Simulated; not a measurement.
**AlH (SMILES [AlH]): a chain of runs**

Aim: a series of 157 runs (HSE06/def2-SVP, UHSE06/def2-SVP, PBE0/cc-pVTZ, UPBE0/cc-pVTZ, revPBE0/def2-TZVP, U-revPBE0/def2-TZVP, SC-NEVPT2(2,2)/def2-TZVP, SC-NEVPT2(2,3)/def2-TZVP, and more) of AlH and its partners. 

Program for the calculation: unnamed code.

## (1) The molecule

The species is AlH (2 atoms), meant as a singlet with charge 0. SMILES: `[AlH]`. Geometry: relaxed at PBE0-D4/def2-TZVP.

Bond lengths: Al1–H2 1.665 Å.

## (2) The energy at HSE06/def2-SVP (xc a 0) (run 1)

in.yaml

```yaml
crystal:
  periodic: [false, false, false]
  atoms:
    - {symbol: Al, position_ang: [-0.000000, 0.000000, -0.025640]}
    - {symbol: H, position_ang: [0.000000, -0.000000, 1.639110]}
basis:
  gaussian:
    orbitals: def2-SVP
magnetization:
  spin_polarized: false
  initial_magnetization: 0
hamiltonian:
  xc: {name: HSE06, parameters: {a: 0}}
output: {orbitals: {seedname: orbitals}}
```

On the command line:

```bash
$ dft run in.yaml --threads 1 --pin off --max-ram 3480MiB --events-out events.jsonl --progress --plain --runs-dir runs
```

Output:

```text
Warning: RAYON_NUM_THREADS=1 ignored (pool sized by the plan → 1); use --threads N
Functional definition: HSE06
  name "HSE06"
  parameter a = 0.25
  parameter omega = 0.11/bohr
  exchange = pbe_x - a*pbe_x_sr(omega) + a*exact_x_sr(omega)
  correlation = pbe_c
  with a = 0 from the input
251 factors; their error is unknown
mean field evaluation 1: about -6604.9524 eV, gradient 1.1e1 eV
mean field evaluation 2: about -6605.0627 eV, gradient 9.1e0 eV
mean field evaluation 4: about -6605.5939 eV, gradient 1.1e-1 eV
mean field evaluation 8: about -6605.5777 eV, gradient 3.7e-3 eV
mean field -6605.57773700 eV, -242.7505044134 hartree, gradient 1.1e-5 eV, S^2 0.000000; 0 other end points of the search recorded, 0 dependent functions left out
reference -6605.57776405 eV, -242.7505054075 hartree; 7, 7 occupied and 16, 16 virtual orbitals, 251 factors
Total energy: -6605.57776405 eV, -242.7505054075 hartree
```

Run time: 0.26 s. Hardware: 1 thread of Arm Neoverse V1, shared host.

## (3) The doublet cation: the energy at UHSE06/def2-SVP (xc a 0) (run 2)

run.yaml

```yaml
crystal:
  periodic: [false, false, false]
  atoms:
    - {symbol: Al, position_ang: [-0.000000, 0.000000, -0.025640]}
    - {symbol: H, position_ang: [0.000000, -0.000000, 1.639110]}
basis:
  gaussian:
    orbitals: def2-SVP
total_charge: 1
magnetization:
  spin_polarized: true
  initial_magnetization: 1
hamiltonian:
  xc: {name: HSE06, parameters: {a: 0}}
```

On the command line:

```bash
$ dft run run.yaml --threads 1 --pin off --max-ram 3480MiB --events-out events.jsonl --progress --plain --runs-dir runs
```

Output:

```text
Warning: RAYON_NUM_THREADS=1 ignored (pool sized by the plan → 1); use --threads N
[... 6 set-up lines as earlier in the session ...]
  with a = 0 from the input
251 factors; their error is unknown
mean field evaluation 1: about -6595.8994 eV, gradient 1.1e1 eV
mean field evaluation 2: about -6594.9765 eV, gradient 1.3e1 eV
mean field evaluation 4: about -6597.4706 eV, gradient 1.4e-1 eV
mean field evaluation 8: about -6597.4550 eV, gradient 7.6e-3 eV
mean field -6597.45504568 eV, -242.4520010132 hartree, gradient 3.4e-5 eV, S^2 0.756102; 0 other end points of the search recorded, 0 dependent functions left out
reference -6597.45507872 eV, -242.4520022272 hartree; 7, 6 occupied and 16, 17 virtual orbitals, 251 factors
Total energy: -6597.45507872 eV, -242.4520022272 hartree
```

Run time: 0.38 s. Hardware: 1 thread of Arm Neoverse V1, shared host.

Runs 3 to 134 aren't shown in full; the table further down has their settings and results.

## (4) The Al atom: a single-point energy at UBHLYP/def2-TZVP (xc a 1) (run 135)

molecule.yaml

```yaml
crystal:
  periodic: [false, false, false]
  atoms:
    - {symbol: Al, position_ang: [0.000000, 0.000000, 0.000000]}
basis:
  gaussian:
    orbitals: def2-TZVP
magnetization:
  spin_polarized: true
  initial_magnetization: 1
hamiltonian:
  xc: {name: BHLYP, parameters: {a: 1}}
```

Run the same way, it converges to -242.36820 Eh (log not shown).

Runs 136 to 159 aren't shown in full; the table further down has their settings and results.

## (5) Vibrational wavenumbers at HF/6-311++G(3df,3pd) (run 160)

job.yaml

```yaml
crystal:
  periodic: [false, false, false]
  atoms:
    - symbol: Al
      position_ang: [-0.000000, -0.000000, -0.016640]
    - symbol: H
      position_ang: [0.000000, 0.000000, 1.630110]
basis:
  gaussian: {orbitals: 6-311++G_3df_3pd_.json}
magnetization: {spin_polarized: false}
hamiltonian: {xc: hf}
phonons: {}
```

The basis set 6-311++G(3df,3pd) is read from a file made from the Basis Set Exchange's data (not shown).

On the command line:

```bash
$ dft run job.yaml --threads 1 --pin off --max-ram 3480MiB --events-out events.jsonl --progress --plain --runs-dir runs
```

Output:

```text
Warning: RAYON_NUM_THREADS=1 ignored (pool sized by the plan → 1); use --threads N
Functional definition: HF
  name "HF"
  exchange = exact_x
  correlation = 0
415 factors; their error is unknown
mean field evaluation 1: about -6597.2434 eV, gradient 7.1e0 eV
mean field evaluation 2: about -6597.5625 eV, gradient 2.1e0 eV
mean field evaluation 4: about -6597.5981 eV, gradient 1.0e-1 eV
mean field evaluation 8: about -6597.6017 eV, gradient 3.2e-5 eV
mean field -6597.60169050 eV, -242.4573901108 hartree, gradient 1.1e-5 eV, S^2 0.000000; 0 other end points of the search recorded, 0 dependent functions left out
the calculation of the forces begins
reference -6597.60169050 eV, -242.4573901108 hartree; 7, 7 occupied and 58, 58 virtual orbitals, 415 factors
these checks for a lower state are left out or cut short: stability, starts, cluster_reference, orbital_swaps, neighbouring_geometries, increment
415 factors; their error is unknown
mean field evaluation 16: about -6597.6017 eV, gradient 1.1e-5 eV
mean field -6597.60169050 eV, -242.4573901108 hartree, gradient 4.3e-7 eV, S^2 0.000000; 0 other end points of the search recorded, 0 dependent functions left out
the calculation of the forces begins
reference -6597.60169050 eV, -242.4573901108 hartree; 7, 7 occupied and 58, 58 virtual orbitals, 415 factors
these checks for a lower state are left out or cut short: stability, starts, cluster_reference, orbital_swaps, neighbouring_geometries, increment
415 factors; their error is unknown
mean field -6597.60169050 eV, -242.4573901108 hartree, gradient 4.3e-7 eV, S^2 0.000000; 0 other end points of the search recorded, 0 dependent functions left out
the calculation of the forces begins
reference -6597.60169050 eV, -242.4573901108 hartree; 7, 7 occupied and 58, 58 virtual orbitals, 415 factors
these checks for a lower state are left out or cut short: stability, starts, cluster_reference, orbital_swaps, neighbouring_geometries, increment
415 factors; their error is unknown
mean field -6597.60169050 eV, -242.4573901108 hartree, gradient 4.3e-7 eV, S^2 0.000000; 0 other end points of the search recorded, 0 dependent functions left out
the calculation of the forces begins
reference -6597.60169050 eV, -242.4573901108 hartree; 7, 7 occupied and 58, 58 virtual orbitals, 415 factors
these checks for a lower state are left out or cut short: stability, starts, cluster_reference, orbital_swaps, neighbouring_geometries, increment
415 factors; their error is unknown
mean field evaluation 32: about -6597.5982 eV, gradient 5.3e-2 eV
mean field -6597.60169050 eV, -242.4573901108 hartree, gradient 4.3e-7 eV, S^2 0.000000; 0 other end points of the search recorded, 0 dependent functions left out
the calculation of the forces begins
reference -6597.60169050 eV, -242.4573901108 hartree; 7, 7 occupied and 58, 58 virtual orbitals, 415 factors
these checks for a lower state are left out or cut short: stability, starts, cluster_reference, orbital_swaps, neighbouring_geometries, increment
415 factors; their error is unknown
mean field -6597.60165697 eV, -242.4573888785 hartree, gradient 1.7e-6 eV, S^2 0.000000; 0 other end points of the search recorded, 0 dependent functions left out
the calculation of the forces begins
reference -6597.60165697 eV, -242.4573888785 hartree; 7, 7 occupied and 58, 58 virtual orbitals, 415 factors
these checks for a lower state are left out or cut short: stability, starts, cluster_reference, orbital_swaps, neighbouring_geometries, increment
415 factors; their error is unknown
mean field -6597.60165698 eV, -242.4573888790 hartree, gradient 2.0e-6 eV, S^2 0.000000; 0 other end points of the search recorded, 0 dependent functions left out
the calculation of the forces begins
reference -6597.60165698 eV, -242.4573888790 hartree; 7, 7 occupied and 58, 58 virtual orbitals, 415 factors
these checks for a lower state are left out or cut short: stability, starts, cluster_reference, orbital_swaps, neighbouring_geometries, increment
415 factors; their error is unknown
mean field -6597.60169050 eV, -242.4573901108 hartree, gradient 4.3e-7 eV, S^2 0.000000; 0 other end points of the search recorded, 0 dependent functions left out
the calculation of the forces begins
reference -6597.60169050 eV, -242.4573901108 hartree; 7, 7 occupied and 58, 58 virtual orbitals, 415 factors
these checks for a lower state are left out or cut short: stability, starts, cluster_reference, orbital_swaps, neighbouring_geometries, increment
415 factors; their error is unknown
mean field -6597.60169050 eV, -242.4573901108 hartree, gradient 4.3e-7 eV, S^2 0.000000; 0 other end points of the search recorded, 0 dependent functions left out
the calculation of the forces begins
reference -6597.60169050 eV, -242.4573901108 hartree; 7, 7 occupied and 58, 58 virtual orbitals, 415 factors
these checks for a lower state are left out or cut short: stability, starts, cluster_reference, orbital_swaps, neighbouring_geometries, increment
415 factors; their error is unknown
mean field evaluation 64: about -6597.6017 eV, gradient 1.1e-5 eV
mean field -6597.60169050 eV, -242.4573901108 hartree, gradient 4.3e-7 eV, S^2 0.000000; 0 other end points of the search recorded, 0 dependent functions left out
the calculation of the forces begins
reference -6597.60169050 eV, -242.4573901108 hartree; 7, 7 occupied and 58, 58 virtual orbitals, 415 factors
these checks for a lower state are left out or cut short: stability, starts, cluster_reference, orbital_swaps, neighbouring_geometries, increment
415 factors; their error is unknown
mean field -6597.60169050 eV, -242.4573901108 hartree, gradient 4.3e-7 eV, S^2 0.000000; 0 other end points of the search recorded, 0 dependent functions left out
the calculation of the forces begins
reference -6597.60169050 eV, -242.4573901108 hartree; 7, 7 occupied and 58, 58 virtual orbitals, 415 factors
these checks for a lower state are left out or cut short: stability, starts, cluster_reference, orbital_swaps, neighbouring_geometries, increment
415 factors; their error is unknown
mean field -6597.60165698 eV, -242.4573888790 hartree, gradient 2.0e-6 eV, S^2 0.000000; 0 other end points of the search recorded, 0 dependent functions left out
the calculation of the forces begins
reference -6597.60165698 eV, -242.4573888790 hartree; 7, 7 occupied and 58, 58 virtual orbitals, 415 factors
these checks for a lower state are left out or cut short: stability, starts, cluster_reference, orbital_swaps, neighbouring_geometries, increment
415 factors; their error is unknown
mean field -6597.60165697 eV, -242.4573888785 hartree, gradient 1.7e-6 eV, S^2 0.000000; 0 other end points of the search recorded, 0 dependent functions left out
the calculation of the forces begins
reference -6597.60165697 eV, -242.4573888785 hartree; 7, 7 occupied and 58, 58 virtual orbitals, 415 factors
Total energy: -6597.60169050 eV, -242.4573901108 hartree
Atom 0 at    -0.000000    -0.000000    -0.016640 Å, force     0.000000    -0.000000     0.000041 eV/Å
Atom 1 at     0.000000     0.000000     1.630110 Å, force    -0.000000     0.000000    -0.000041 eV/Å
Dipole moment:     0.000000     0.000000     0.022006 e Å
Vibrations: 1732.73 cm⁻¹, zero-point energy 0.107416 eV
```

Run time: 2.2 s. Hardware: 1 thread of Arm Neoverse V1, shared host.

(Part 1 of 2 ends here.)
